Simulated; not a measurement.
C3H5As, SMILES C=C1C[AsH]1, a rigid scan of one bond length

With the Python package of the program (0.2.0).

Interactive session:
```pycon
>>> import dft as az
>>> import numpy as np
>>> BASIS_SET = "def2-SVP"
>>> XC = "pbe0"
>>> GEOMETRY = """
... C    -0.25630    1.20200   -1.01800
... C    -0.23130    0.17970   -0.23910
... C     0.41590   -1.07140    0.16890
... As   -0.87340   -0.93570    1.33870
... H     0.43320    1.38830   -1.82990
... H    -1.10410    1.98270   -0.89410
... H     1.47470   -0.89350    0.63560
... H     0.38800   -1.86150   -0.58010
... H    -0.15820   -0.03690    2.40100
... """
>>> molecule = az.Crystal.molecule()
>>> for line in GEOMETRY.strip().splitlines():
...     symbol, *xyz = line.split()
...     molecule = molecule.atom(symbol, [float(v) for v in xyz])
...
>>> symbols = [site.symbol for site in molecule.cartesian_sites]
>>> start = np.array([site.position_ang for site in molecule.cartesian_sites])
>>> axis = (start[7] - start[2]) / np.linalg.norm(start[7] - start[2])
>>> moving = [7]
>>> lengths, energies = [0.93, 1.0, 1.09, 1.2, 1.36, 1.63, 1.96, 2.4], []
>>> for length in lengths:
...     xyz = start.copy()
...     xyz[moving] += (length - np.linalg.norm(start[7] - start[2])) * axis
...     point = az.Crystal.molecule()
...     for symbol, xyz in zip(symbols, xyz):
...         point = point.atom(symbol, xyz.tolist())
...     base = point.calculation()
...     base = base.basis(gaussian=BASIS_SET).functional(XC)
...     data = base.run(threads=1).report
...     energies.append(data["free_energy_ev"])
...     print(f"r = {length:6.3f} A  E = {energies[-1]:.5f} eV  <S^2> = {abs(data['mean_field']['state']['spin_squared']):.3f}")
...
r =  0.930 A  E = -64009.05787 eV  <S^2> = 0.000
r =  1.000 A  E = -64009.53571 eV  <S^2> = 0.000
r =  1.090 A  E = -64009.73485 eV  <S^2> = 0.000
r =  1.200 A  E = -64009.59356 eV  <S^2> = 0.000
r =  1.360 A  E = -64009.01795 eV  <S^2> = 0.000
r =  1.630 A  E = -64007.78226 eV  <S^2> = 0.000
r =  1.960 A  E = -64006.43481 eV  <S^2> = 0.000
r =  2.400 A  E = -64005.15130 eV  <S^2> = 0.000
>>> print("energy above the lowest point (eV):", [round(e - min(energies), 3) for e in energies])
energy above the lowest point (eV): [0.677, 0.199, 0.0, 0.141, 0.717, 1.953, 3.3, 4.584]
```

What to keep in mind:
- Total energies depend on the basis set; only differences at equal settings carry meaning.
- The rest of the molecule is held rigid at a force-field or estimated start geometry, and the basis set is modest; single-reference methods fail as a bond breaks.
- The orbitals are restricted, so S² is zero by construction.
- Toward dissociation an unrestricted state can lie under the restricted one, by tenths of an eV for polar bonds under a functional and by 1 to 2 eV or more for others.
- Run time: 29 s on 1 thread of Arm Neoverse V1, with other jobs on the host, peak memory 0.27 GiB.

(Lines on the test bed's own set-up are left out of the output.)
